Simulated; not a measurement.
# CdAg: one candidate structure, part 2 of 2

Aim: relax CdAg from this start, rock salt type (Fm-3m, No. 225), and see where it ends.

DFT PBE, scalar-relativistic, plane waves, PAW. Earlier steps stand in the parts before.

## Step 4: Relaxing cell and atoms


Input file input.yaml:

```yaml
crystal:
  lattice:
    - [0.0, 2.8546173507, 2.8546173507]
    - [2.8546173507, 0.0, 2.8546173507]
    - [2.8546173507, 2.8546173507, 0.0]
  atoms:
    - { symbol: Cd, position: [0.0, 0.0, 0.0] }
    - { symbol: Ag, position: [0.5, 0.5, 0.5] }
basis:
  ecutwfc: 420
kpoints:
  mp_grid: { grid: [16, 16, 16] }
hamiltonian:
  xc: pbe
scf:
  occupations: { method: gaussian, width: 0.1 }
output:
  forces: true
  stress: true
  eigenvalues: true
relax:
  adjacent_minimum: "off"
  f_tol: 0.01
  max_steps: 80
  cell: { stress_tol: 0.05 }
```

Launch:

```console
dft run input.yaml --threads 1 --pin off --max-ram 2560MiB --backend cpu --events-out ev --progress --plain --runs-dir out
```

Standard output:

```text
Warning: RAYON_NUM_THREADS=1 ignored (pool sized by the plan → 1); use --threads N
Engine: dft, x86_64-unknown-linux-gnu
Pseudopotentials: kind: paw
Pseudopotential: Cd, paw, valence charge 20, recommended cutoff 420 eV (normal), Cd.paw
Pseudopotential: Ag, paw, valence charge 19, recommended cutoff 420 eV (normal), Ag.paw
Functional definition: PBE
  parameter kappa = 0.804
  parameter beta = 0.06672455060314922
  exchange = pbe_x(kappa = kappa, mu = beta*pi^2/3)
  correlation = pbe_c(beta = beta)
Crystal: 2 atoms, lattice volume = 46.524 Å³
Basis set: ecut = 420 eV, 941 PW (Γ), exchange–correlation on 54×54×54 points (8 copies of the dense FFT grid, shifted against one another)
Bands: 24, of which v1, the nominal top of the filled ones, is band 20 counted from 1 (19 counted from 0)
Symmetry: 48 space group operations
Space group: Fm-3m (ITA 225), of the structure as read, at distance tolerance 3.6e-5 Å
k-points: 145 of 4096
Non-local potential: Cd, projectors of the file, l = 0: 3, l = 1: 2, l = 2: 2, l = 3: 1
Non-local potential: Ag, projectors of the file, l = 0: 3, l = 1: 2, l = 2: 2, l = 3: 1
PAW form: soft (Blöchl's): semilocal exchange-correlation on the pseudo side does not see the compensation charge
PAW one-centre angular grid: Cd, 590 points (default); XC on 64 Gauss nodes
PAW one-centre angular grid: Ag, 590 points (default); XC on 64 Gauss nodes
Initial density: superposition of atomic densities (neutral atoms: chi_scale 0, normalization atom), corrected by the library's trained network
Initial wavefunctions: pseudopotential atomic-orbital guess
Functional: x = pbe(κ = 0.804, μ = 0.2195149727645171), c = pbe(β = 0.06672455060314922)
SCF iter   1: F=—  HF=-15844.631229 eV  |F-HF|=—  |Δ(HF+E_count)|=         —  Δρ=9.03e-4  dr2=5.81e-4  ethr=1.77e-3  ⟨swp⟩=5.6  Hψ=13582  notcnv=0
preconditioner: auto → Kerker (q_TF=auto, 2.649 Å⁻¹)  [metal: Δε(μ)=0.027 eV  Ē_g=11.566 eV  σ=0.100 eV  W_gap=0.15  n_scr=14 (ndim 8)  ℏωp=26.1 eV  f_vac=0.007  D(μ)=0.92/eV (n_scr^D=0)]
SCF iter   2: F=—  HF=-15844.631879 eV  |F-HF|=—  |Δ(HF+E_count)|=   6.50e-4  Δρ=4.63e-4  dr2=1.20e-4  ethr=1.49e-6  ⟨swp⟩=2.2  Hψ=6414  notcnv=0
SCF iter   3: F=—  HF=-15844.631891 eV  |F-HF|=—  |Δ(HF+E_count)|=   1.19e-5  Δρ=2.00e-4  dr2=2.99e-5  ethr=3.09e-7  ⟨swp⟩=1.9  Hψ=3873  notcnv=0
SCF iter   4: F=—  HF=-15844.631893 eV  |F-HF|=—  |Δ(HF+E_count)|=   1.78e-6  Δρ=5.14e-5  dr2=8.15e-7  ethr=7.67e-8  ⟨swp⟩=2.0  Hψ=4233  notcnv=0
iter 5 did not close the SCF: its close was put off for the readings that it lacked (scf_convergence_deferred on its scf_iter line)
SCF iter   5: F=-15844.631893 eV  HF=-15844.631893 eV  |F-HF|=2.22e-8  |Δ(HF+E_count)|=   2.81e-7  Δρ=1.43e-5  dr2=6.07e-8  ethr=2.09e-9  ⟨swp⟩=2.0  Hψ=6103  notcnv=0
SCF iter   6: F=-15844.631893 eV  HF=-15844.631893 eV  |F-HF|=1.41e-9  |Δ(HF+E_count)|=   1.18e-8  Δρ=3.32e-6  dr2=2.68e-9  ethr=1.56e-10  ⟨swp⟩=3.1  Hψ=12568  notcnv=0
SCF 1 converged in 6 iterations: F = -15844.631893 eV  dr2 = 2.68e-9
relax step   1: F+E_penalty+E_count = -15844.63189309 eV  Δ(F+E_penalty+E_count) = +0.000e0 eV  max|allowed force component| = 5.630e-29 eV/Å  Δτ_max = 0.0000 Å  P = -0.470 GPa  Ω = 46.524 Å³  (6 SCF iters, dr2 threshold 1.00e-7 eV, accepted)
Crystal: 2 atoms, lattice volume = 45.949 Å³
Basis set: ecut = 420 eV, 893 PW (Γ), exchange–correlation on 54×54×54 points (8 copies of the dense FFT grid, shifted against one another)
Initial density: handed on by an earlier stage of this run
Initial wavefunctions: those handed on with the density
iter 1 solved again at ethr=1.80e-6 eV; its pass at ethr=3.10e-3 eV (dr2=7.04e-4 eV) is discarded
SCF iter   1: F=—  HF=-15844.632957 eV  |F-HF|=—  |Δ(HF+E_count)|=         —  Δρ=1.04e-3  dr2=6.95e-4  ethr=1.80e-6  ⟨swp⟩=2.0  Hψ=17042  notcnv=0
preconditioner: auto → Kerker (q_TF=auto, 2.655 Å⁻¹)  [metal: Δε(μ)=0.026 eV  Ē_g=11.626 eV  σ=0.100 eV  W_gap=0.15  n_scr=14 (ndim 8)  ℏωp=26.3 eV  f_vac=0.004  D(μ)=0.93/eV (n_scr^D=8)]
SCF iter   2: F=—  HF=-15844.632800 eV  |F-HF|=—  |Δ(HF+E_count)|=   1.57e-4  Δρ=3.77e-4  dr2=8.72e-5  ethr=1.78e-6  ⟨swp⟩=2.0  Hψ=4100  notcnv=0
SCF iter   3: F=—  HF=-15844.632784 eV  |F-HF|=—  |Δ(HF+E_count)|=   1.60e-5  Δρ=1.84e-4  dr2=1.75e-5  ethr=2.24e-7  ⟨swp⟩=1.2  Hψ=3589  notcnv=0
SCF iter   4: F=—  HF=-15844.632781 eV  |F-HF|=—  |Δ(HF+E_count)|=   3.17e-6  Δρ=4.40e-5  dr2=7.81e-7  ethr=4.48e-8  ⟨swp⟩=2.0  Hψ=4312  notcnv=0
SCF iter   5: F=-15844.632781 eV  HF=-15844.632781 eV  |F-HF|=3.52e-9  |Δ(HF+E_count)|=   2.37e-7  Δρ=1.76e-5  dr2=1.27e-7  ethr=5.13e-10  ⟨swp⟩=5.0  Hψ=13431  notcnv=0
SCF 2 converged in 5 iterations: F = -15844.632781 eV  dr2 = 1.27e-7
relax step   2: F+E_penalty+E_count = -15844.63278119 eV  Δ(F+E_penalty+E_count) = -8.881e-4 eV  max|allowed force component| = 1.893e-29 eV/Å  Δτ_max = 0.0000 Å  P = +0.097 GPa  Ω = 45.949 Å³  energy of the carried Pulay correction = +2.055e-4 eV  (5 SCF iters, dr2 threshold 2.00e-7 eV, accepted)
Crystal: 2 atoms, lattice volume = 46.046 Å³
iter 1 solved again at ethr=3.44e-8 eV; its pass at ethr=3.10e-3 eV (dr2=1.34e-5 eV) is discarded
SCF iter   1: F=—  HF=-15844.632782 eV  |F-HF|=—  |Δ(HF+E_count)|=         —  Δρ=1.77e-4  dr2=1.92e-5  ethr=3.44e-8  ⟨swp⟩=2.0  Hψ=16794  notcnv=0
preconditioner: auto → Kerker (q_TF=auto, 2.654 Å⁻¹)  [metal: Δε(μ)=0.022 eV  Ē_g=11.624 eV  σ=0.100 eV  W_gap=0.12  n_scr=14 (ndim 8)  ℏωp=26.2 eV  f_vac=0.004  D(μ)=0.93/eV (n_scr^D=0)]
SCF iter   2: F=—  HF=-15844.632775 eV  |F-HF|=—  |Δ(HF+E_count)|=   6.24e-6  Δρ=6.47e-5  dr2=2.25e-6  ethr=3.44e-8  ⟨swp⟩=2.0  Hψ=4289  notcnv=0
SCF iter   3: F=—  HF=-15844.632775 eV  |F-HF|=—  |Δ(HF+E_count)|=   5.47e-7  Δρ=3.01e-5  dr2=4.26e-7  ethr=5.78e-9  ⟨swp⟩=1.2  Hψ=3594  notcnv=0
SCF iter   4: F=-15844.632775 eV  HF=-15844.632775 eV  |F-HF|=3.60e-10  |Δ(HF+E_count)|=   7.97e-8  Δρ=6.98e-6  dr2=1.55e-8  ethr=6.04e-11  ⟨swp⟩=3.0  Hψ=13586  notcnv=0
SCF 3 converged in 4 iterations: F = -15844.632775 eV  dr2 = 1.55e-8
relax step   3: F+E_penalty+E_count = -15844.63277487 eV  Δ(F+E_penalty+E_count) = +6.322e-6 eV  max|allowed force component| = 1.273e-28 eV/Å  Δτ_max = 0.0000 Å  P = -0.002 GPa  Ω = 46.046 Å³  energy of the carried Pulay correction = +1.705e-4 eV  (4 SCF iters, dr2 threshold 2.35e-8 eV, accepted)
Initial wavefunctions: pseudopotential atomic-orbital guess (no wavefunctions were taken with the density)
iter 1 solved again at ethr=6.27e-9 eV; its pass at ethr=3.10e-3 eV (dr2=2.45e-6 eV) is discarded
SCF iter   1: F=—  HF=-15844.632604 eV  |F-HF|=—  |Δ(HF+E_count)|=         —  Δρ=2.81e-5  dr2=6.62e-8  ethr=6.27e-9  ⟨swp⟩=3.8  Hψ=23172  notcnv=0
preconditioner: auto → Kerker (q_TF=auto, 2.654 Å⁻¹)  [metal: Δε(μ)=0.022 eV  Ē_g=11.623 eV  σ=0.100 eV  W_gap=0.12  n_scr=14 (ndim 8)  ℏωp=26.2 eV  f_vac=0.004  D(μ)=0.93/eV (n_scr^D=0)]
SCF iter   2: F=—  HF=-15844.632602 eV  |F-HF|=—  |Δ(HF+E_count)|=   1.72e-6  Δρ=1.45e-5  dr2=2.13e-8  ethr=1.70e-10  ⟨swp⟩=2.1  Hψ=5747  notcnv=0
SCF iter   3: F=—  HF=-15844.632602 eV  |F-HF|=—  |Δ(HF+E_count)|=   1.47e-8  Δρ=3.53e-6  dr2=2.31e-9  ethr=5.45e-11  ⟨swp⟩=2.1  Hψ=4207  notcnv=0
SCF iter   4: F=—  HF=-15844.632602 eV  |F-HF|=—  |Δ(HF+E_count)|=  9.08e-10  Δρ=8.34e-7  dr2=3.99e-10  ethr=5.93e-12  ⟨swp⟩=2.6  Hψ=4888  notcnv=0
SCF iter   5: F=—  HF=-15844.632602 eV  |F-HF|=—  |Δ(HF+E_count)|=  1.07e-10  Δρ=3.87e-7  dr2=1.03e-10  ethr=1.02e-12  ⟨swp⟩=2.1  Hψ=6035  notcnv=0
SCF iter   6: F=-15844.632602 eV  HF=-15844.632602 eV  |F-HF|=1.82e-12  |Δ(HF+E_count)|=  1.82e-11  Δρ=1.46e-7  dr2=8.37e-12  ethr=1.00e-12  ⟨swp⟩=4.1  Hψ=14755  notcnv=0
SCF 4 converged in 6 iterations: F = -15844.632602 eV  dr2 = 8.37e-12
relax step   4: F+E_penalty+E_count = -15844.63260200 eV  Δ(F+E_penalty+E_count) = +1.729e-4 eV  max|allowed force component| = 2.125e-28 eV/Å  Δτ_max = 0.0000 Å  P = -0.000 GPa  Ω = 46.046 Å³  stress off target by 3.39e-4 GPa  SCF on the basis re-selected at this cell (its energy is not comparable with the rows above)  (6 SCF iters)
basis re-selected at this cell: Δ(F+E_penalty+E_count) = +1.729e-4 eV, ΔP = +0.002 GPa vs the last step (what re-selecting the basis moved, of the pressure what is left beyond the Pulay correction that the steps carried, after the strain that the cell walked since its last selection, with what the two solves' SCF thresholds leave and, on support functions, any second-order correction that the steps lacked; it is no measure of the basis error at this ecutwfc). This SCF's stress stands 3.39e-4 GPa from its target on what of the cell is left free (relax.cell.stress_tol is 5.00e-2 GPa) and its largest allowed force component is 2.12e-28 eV/Å (relax.f_tol is 1.00e-2 eV/Å): within both
SCF converged after 6 iterations
Free energy (F): -15844.632602 eV
Harris-Foulkes:  -15844.632602 eV  (|F-HF|=1.82e-12)
Internal energy: -15844.627964 eV  (E = F + TS)
E sigma→0 (E₀):  -15844.630283 eV
Entropy (-TS):   -0.004638 eV (-2.319 meV/atom)
Fermi energy:    12.601085 eV
--- Per-component energies (eV) ---
  E_band       = -755.368867
  E_kinetic    = 1031.938975
  E_local      = -5866.830047  (includes V_loc(G=0)·N_el)
  E_nonlocal   = 112.050862
  E_hartree    = 2687.206205
  E_xc         = -361.206613
  E_vxc        = -455.934229  (∫ρ·V_xc dr)
  E_paw        = -7984.594652  (= ΣΔE_a)
  E_vpaw       = -951.007271  (= ΣTr[D̂ρ^β])
  E_aug_tail   = 0.000314  (compensation charges beyond the density's cutoff)
  E_ewald      = -5463.193007
  E_smearing   = -0.004638  (= −TS)
  E_closure    = -0.000000  (closes the sum)
  Σ components = -15844.632602   (vs F -15844.632602, Δ=0.00e0)
--- Forces (eV/Å), atoms counted from 1 ---
  atom   1  Cd    -0.00000000     0.00000000     0.00000000
  atom   2  Ag     0.00000000    -0.00000000     0.00000000
  max |Σ_I F_I| component: 4.17e-28 eV/Å
--- Stress (GPa, compression-positive) ---
       -0.000339       0.000000       0.000000
        0.000000      -0.000339       0.000000
        0.000000       0.000000      -0.000339
  P = ⅓ Tr σ = -0.0003 GPa (-0.003 kbar)
--- Band table (eV; the first three rows and the last of 145) ---
  k-point 0: bands = ["-90.0793", "-79.5648", "-51.1309", "-51.1309", "-51.1309", "-43.0443", "-43.0443", "-43.0443", "3.6938", "3.6938", "3.9003", "3.9003", "3.9003", "5.2986", "8.2101", "8.2101", "8.2101", "8.5298", "8.5298", "18.7153", "18.7153", "18.7153", "21.6167", "23.4484"]
  k-point 1: bands = ["-90.0793", "-79.5648", "-51.1310", "-51.1310", "-51.1310", "-43.0444", "-43.0443", "-43.0443", "3.7024", "3.7024", "3.9023", "3.9076", "3.9076", "5.3591", "8.1998", "8.2085", "8.2085", "8.5038", "8.5038", "18.2089", "18.7327", "18.7327", "21.5197", "23.6675"]
  k-point 2: bands = ["-90.0793", "-79.5648", "-51.1311", "-51.1310", "-51.1310", "-43.0446", "-43.0444", "-43.0444", "3.7269", "3.7269", "3.9077", "3.9289", "3.9289", "5.5400", "8.1715", "8.2009", "8.2009", "8.4330", "8.4330", "17.0633", "18.7860", "18.7860", "21.3861", "23.5455"]
  k-point 144: bands = ["-90.0792", "-79.5647", "-51.1316", "-51.1316", "-51.1312", "-43.0454", "-43.0454", "-43.0453", "3.7258", "3.9233", "3.9805", "3.9805", "4.1960", "7.2080", "7.9794", "8.0759", "8.0759", "8.3677", "12.4007", "12.6043", "12.6692", "12.6692", "22.5000", "22.5713"]
--- Relaxed structure (3 steps of the walk, 3 accepted, 1 SCFs on fresh bases) ---
  F+E_penalty+E_count = -15844.63260200 eV   max|allowed force component| = 2.125e-28 eV/Å   (the final SCF, on the basis selected at the relaxed cell)
  cell:  # Å, volume = 46.0464 Å³
    - [-9.17166965921206e-34, 2.844822551472904, 2.844822551472904]
    - [2.844822551472904, 1.7833802115134566e-34, 2.844822551472904]
    - [2.844822551472904, 2.844822551472904, 3.566760423026913e-34]
  atoms:
    - { symbol: Cd, position: [1.2298705442035194e-36, -1.4055663362356982e-36, -1.405566336228028e-36] }
    - { symbol: Ag, position: [0.49999999999999994, 0.49999999999999994, 0.49999999999999994] }
```

It took 35 s on 1 thread of AMD EPYC 7R43 (Zen 3), shared host; peak memory 0.47 GiB.

Relaxation path:

```
step  E - E(step 1) (eV/cell)  largest force component (eV/Å)  pressure (GPa)  volume (Å³)
   1                   0.0000                          0.0000           -0.47        46.52
   2                  -0.0009                          0.0000            0.10        45.95
   3                  -0.0009                          0.0000            0.00        46.05
   4                  -0.0007                          0.0000            0.00        46.05
```

Step 1 is the start. Step 4 repeats the geometry before it on a plane-wave basis chosen anew for that cell, so its energy need not be comparable with the rows above.

Lengths and angles in the start's conventional setting:

|  | before | after | change |
| --- | --- | --- | --- |
| a (Å) | 5.709 | 5.690 | -0.3 % |
| b (Å) | 5.709 | 5.690 | -0.3 % |
| c (Å) | 5.709 | 5.690 | -0.3 % |
| volume (Å³/atom) | 23.26 | 23.02 | -1.0 % |
| shortest distance (Å) | 2.855 | 2.845 | -0.3 % |
| space group (0.01 Å) | Fm-3m | Fm-3m | same |

Forces and stress were held to the start's 48 operations: a distortion of lower symmetry was not tested.

## Step 5: The same system, input altered

Input file input.yaml:

```yaml
crystal:
  lattice:
    - [0.0, 2.8448225515, 2.8448225515]
    - [2.8448225515, 0.0, 2.8448225515]
    - [2.8448225515, 2.8448225515, 0.0]
  atoms:
    - { symbol: Cd, position: [0.0, 0.0, 0.0] }
    - { symbol: Ag, position: [0.5, 0.5, 0.5] }
basis:
  ecutwfc: 420
  ecutrho_ratio: 2
kpoints:
  mp_grid: { grid: [16, 16, 16] }
hamiltonian:
  xc: pbe
scf:
  occupations: { method: gaussian, width: 0.1 }
  max_iter: 60
output:
  forces: true
  eigenvalues: true
  stress: true
```

Launch:

```console
dft run input.yaml --threads 1 --pin off --max-ram 2560MiB --backend cpu --events-out ev --progress --plain --runs-dir out
```

Standard output:

```text
Warning: basis.ecutrho_ratio = 2 (ecutrho = 840 eV) is below the records' recommended 1680 eV
settings of this run that can trade accuracy for cost: basis.ecutrho_ratio < 4. Do not mix this run's numbers with those of runs without the same settings; the input reference describes each key
Warning: RAYON_NUM_THREADS=1 ignored (pool sized by the plan → 1); use --threads N
Engine: dft, x86_64-unknown-linux-gnu
Pseudopotentials: kind: paw
Pseudopotential: Cd, paw, valence charge 20, recommended cutoff 420 eV (normal), Cd.paw
Pseudopotential: Ag, paw, valence charge 19, recommended cutoff 420 eV (normal), Ag.paw
Functional definition: PBE
  parameter kappa = 0.804
  parameter beta = 0.06672455060314922
  exchange = pbe_x(kappa = kappa, mu = beta*pi^2/3)
  correlation = pbe_c(beta = beta)
Crystal: 2 atoms, lattice volume = 46.046 Å³
Basis set: ecut = 420 eV, 893 PW (Γ), exchange–correlation on 48×48×48 points (8 copies of the dense FFT grid, shifted against one another)
Bands: 24, of which v1, the nominal top of the filled ones, is band 20 counted from 1 (19 counted from 0)
Symmetry: 48 space group operations
Space group: Fm-3m (ITA 225), of the structure as read, at distance tolerance 3.6e-5 Å
k-points: 145 of 4096
Non-local potential: Cd, projectors of the file, l = 0: 3, l = 1: 2, l = 2: 2, l = 3: 1
Non-local potential: Ag, projectors of the file, l = 0: 3, l = 1: 2, l = 2: 2, l = 3: 1
PAW form: soft (Blöchl's): semilocal exchange-correlation on the pseudo side does not see the compensation charge
PAW one-centre angular grid: Cd, 590 points (default); XC on 64 Gauss nodes
PAW one-centre angular grid: Ag, 590 points (default); XC on 64 Gauss nodes
Initial density: superposition of atomic densities (neutral atoms: chi_scale 0, normalization atom), corrected by the library's trained network
Initial wavefunctions: pseudopotential atomic-orbital guess
Functional: x = pbe(κ = 0.804, μ = 0.2195149727645171), c = pbe(β = 0.06672455060314922)
SCF iter   1: F=—  HF=-15844.631443 eV  |F-HF|=—  |Δ(HF+E_count)|=         —  Δρ=8.79e-4  dr2=5.53e-4  ethr=1.77e-3  ⟨swp⟩=5.6  Hψ=13530  notcnv=0
preconditioner: auto → Kerker (q_TF=auto, 2.654 Å⁻¹)  [metal: Δε(μ)=0.020 eV  Ē_g=11.627 eV  σ=0.100 eV  W_gap=0.11  n_scr=14 (ndim 8)  ℏωp=26.2 eV  f_vac=0.006  D(μ)=0.93/eV (n_scr^D=0)]
SCF iter   2: F=—  HF=-15844.632024 eV  |F-HF|=—  |Δ(HF+E_count)|=   5.80e-4  Δρ=4.58e-4  dr2=1.16e-4  ethr=1.42e-6  ⟨swp⟩=2.2  Hψ=6419  notcnv=0
SCF iter   3: F=—  HF=-15844.632033 eV  |F-HF|=—  |Δ(HF+E_count)|=   9.10e-6  Δρ=1.96e-4  dr2=2.83e-5  ethr=2.98e-7  ⟨swp⟩=1.9  Hψ=3905  notcnv=0
SCF iter   4: F=—  HF=-15844.632030 eV  |F-HF|=—  |Δ(HF+E_count)|=   2.22e-6  Δρ=5.10e-5  dr2=7.74e-7  ethr=7.27e-8  ⟨swp⟩=2.0  Hψ=4227  notcnv=0
iter 5 did not close the SCF: its close was put off for the readings that it lacked (scf_convergence_deferred on its scf_iter line)
SCF iter   5: F=-15844.632031 eV  HF=-15844.632031 eV  |F-HF|=1.51e-8  |Δ(HF+E_count)|=   2.46e-7  Δρ=1.39e-5  dr2=6.27e-8  ethr=1.98e-9  ⟨swp⟩=2.0  Hψ=6106  notcnv=0
SCF iter   6: F=-15844.632031 eV  HF=-15844.632031 eV  |F-HF|=1.83e-9  |Δ(HF+E_count)|=   1.63e-8  Δρ=4.55e-6  dr2=5.45e-9  ethr=1.61e-10  ⟨swp⟩=3.2  Hψ=13318  notcnv=0
SCF 1 converged in 6 iterations: F = -15844.632031 eV  dr2 = 5.45e-9
SCF converged after 6 iterations
Free energy (F): -15844.632031 eV
Harris-Foulkes:  -15844.632031 eV  (|F-HF|=1.83e-9)
Internal energy: -15844.627393 eV  (E = F + TS)
E sigma→0 (E₀):  -15844.629712 eV
Entropy (-TS):   -0.004638 eV (-2.319 meV/atom)
Fermi energy:    12.601250 eV
--- Per-component energies (eV) ---
  E_band       = -755.367729
  E_kinetic    = 1031.945047
  E_local      = -5866.839736  (includes V_loc(G=0)·N_el)
  E_nonlocal   = 112.046389
  E_hartree    = 2687.210945
  E_xc         = -361.208226
  E_vxc        = -455.935752  (∫ρ·V_xc dr)
  E_paw        = -7984.593941  (= ΣΔE_a)
  E_vpaw       = -951.006337  (= ΣTr[D̂ρ^β])
  E_aug_tail   = 0.005135  (compensation charges beyond the density's cutoff)
  E_ewald      = -5463.193007
  E_smearing   = -0.004638  (= −TS)
  E_closure    = 0.000000  (closes the sum)
  Σ components = -15844.632031   (vs F -15844.632031, Δ=0.00e0)
--- Forces (eV/Å), atoms counted from 1 ---
  atom   1  Cd    -0.00000000    -0.00000000    -0.00000000
  atom   2  Ag    -0.00000000     0.00000000    -0.00000000
  max |Σ_I F_I| component: 3.12e-25 eV/Å
--- Stress (GPa, compression-positive) ---
       -0.007465       0.000000      -0.000000
        0.000000      -0.007465       0.000000
        0.000000       0.000000      -0.007465
  P = ⅓ Tr σ = -0.0075 GPa (-0.075 kbar)
--- Band table (eV; the first three rows and the last of 145) ---
  k-point 0: bands = ["-90.0792", "-79.5649", "-51.1309", "-51.1309", "-51.1309", "-43.0444", "-43.0444", "-43.0444", "3.6939", "3.6939", "3.9004", "3.9004", "3.9004", "5.2988", "8.2102", "8.2102", "8.2102", "8.5298", "8.5298", "18.7155", "18.7155", "18.7155", "21.6172", "23.4484"]
  k-point 1: bands = ["-90.0792", "-79.5649", "-51.1309", "-51.1309", "-51.1309", "-43.0444", "-43.0444", "-43.0444", "3.7025", "3.7025", "3.9024", "3.9077", "3.9077", "5.3593", "8.1999", "8.2085", "8.2085", "8.5039", "8.5039", "18.2091", "18.7330", "18.7330", "21.5202", "23.6675"]
  k-point 2: bands = ["-90.0792", "-79.5649", "-51.1310", "-51.1309", "-51.1309", "-43.0447", "-43.0444", "-43.0444", "3.7269", "3.7269", "3.9078", "3.9290", "3.9290", "5.5402", "8.1715", "8.2010", "8.2010", "8.4330", "8.4330", "17.0636", "18.7862", "18.7862", "21.3866", "23.5456"]
  k-point 144: bands = ["-90.0792", "-79.5648", "-51.1315", "-51.1315", "-51.1312", "-43.0455", "-43.0455", "-43.0453", "3.7258", "3.9233", "3.9805", "3.9805", "4.1960", "7.2081", "7.9795", "8.0760", "8.0760", "8.3678", "12.4008", "12.6044", "12.6694", "12.6694", "22.5001", "22.5714"]
settings of this run that can trade accuracy for cost: basis.ecutrho_ratio < 4. Do not mix this run's numbers with those of runs without the same settings; the input reference describes each key
```

Wall time 16 s (1 thread of AMD EPYC 7R43 (Zen 3), shared host); peak memory 0.45 GiB.

## Step 6: Can this result be trusted?

The run converged and reported no error, with warnings (cutoff below recommended). Its log warns: «basis.ecutrho_ratio = 2 (ecutrho = 840 eV) is below the records' recommended 1680 eV»

The suspect setting: basis.ecutrho_ratio is 2. The risk: density grid too coarse. Here it did no harm, as the sound run's energy shows (within 1 meV an atom).

To undo it: delete basis.ecutrho_ratio (the default then holds).

| run | ending | energy change | pressure (GPa) | gap (eV) | force (eV/Å) | cycles | time |
| --- | --- | --- | --- | --- | --- | --- | --- |
| step 4 | converged | 0 | 0.0 | 0.00 | 0.00 | - | 35 s |
| altered | converged | +0.3 meV/atom | 0.0 | 0.00 | 0.00 | 6 | 16 s |

Changing the numerical grids hardly moves the energy: +0.3 meV/atom.

## Step 7: Results

This closing draws on all 2 parts. Changes of volume or cell count from the first structure of part 1.

Formation energies count from the elements, computed with the same settings in runs not shown here.

| quantity | value |
| --- | --- |
| cell (conventional) | a = 5.690 Å, b = 5.690 Å, c = 5.690 Å, α = 90.00°, β = 90.00°, γ = 90.00° |
| space group | Fm-3m (No. 225) |
| volume | 23.02 Å³/atom |
| gap on the mesh | none (metal) |
| formation energy from the elements | +0.187 eV/atom |

The space group stayed Fm-3m, and from the first guess the volume went from 19.07 to 23.02 Å³/atom. The formation energy of +0.19 eV/atom is positive, so the elements lie lower than this structure; another structure of the compound can lie lower.
